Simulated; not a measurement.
# C2H3ClSe: the cost of one run

The runs use an electronic-structure code, Gaussian basis; the settings change from run to run.

## 1. The molecule

The structure was relaxed beforehand with PBE0-D4 in a triple-zeta def2 set.

SMILES `C=C(Cl)[SeH]`, 7 atoms, charge 0, spin multiplicity 1.

Atoms are counted from 1 here; the program's logs count them from 0.

Bond lengths: C1–C2 1.325 Å, C1–H5 1.082 Å, C1–H6 1.083 Å, C2–Cl3 1.725 Å, C2–Se4 1.902 Å, Se4–H7 1.469 Å. Angles: C2–C1–H5 120.3°, C2–C1–H6 121.1°, H5–C1–H6 118.6°, C1–C2–Cl3 121.3°, C1–C2–Se4 121.9°, Cl3–C2–Se4 116.6°, C2–Se4–H7 94.7°.

## 2. BLYP/def2-mTZVPP

Options: high accuracy, the search for lower states set to full.

Contents of in.yaml:

```yaml
crystal:
  periodic: [false, false, false]
  atoms:
    - {symbol: C, position_ang: [0.149984, 0.260544, 1.137759]}
    - {symbol: C, position_ang: [-0.170303, 0.128228, -0.140967]}
    - {symbol: Cl, position_ang: [-1.737396, 0.555541, -0.722433]}
    - {symbol: Se, position_ang: [1.101440, -0.421407, -1.443544]}
    - {symbol: H, position_ang: [1.123882, -0.052601, 1.491473]}
    - {symbol: H, position_ang: [-0.548784, 0.683592, 1.848197]}
    - {symbol: H, position_ang: [0.142477, -1.221897, -2.216088]}
basis:
  gaussian: {orbitals: def2-mTZVPP}
hamiltonian: {xc: {name: BLYP}}
accuracy: high
scf: {lower_state_search: full}
output: {forces: true}
```

Run with:

```console
$ dft run in.yaml --threads 2 --pin off --events-out ev --progress --plain --max-ram 4352MiB
```

What time and memory should one allow on 2 threads of Arm Neoverse V1, shared host?

About 7.5 s, with a peak of 0.32 GiB.
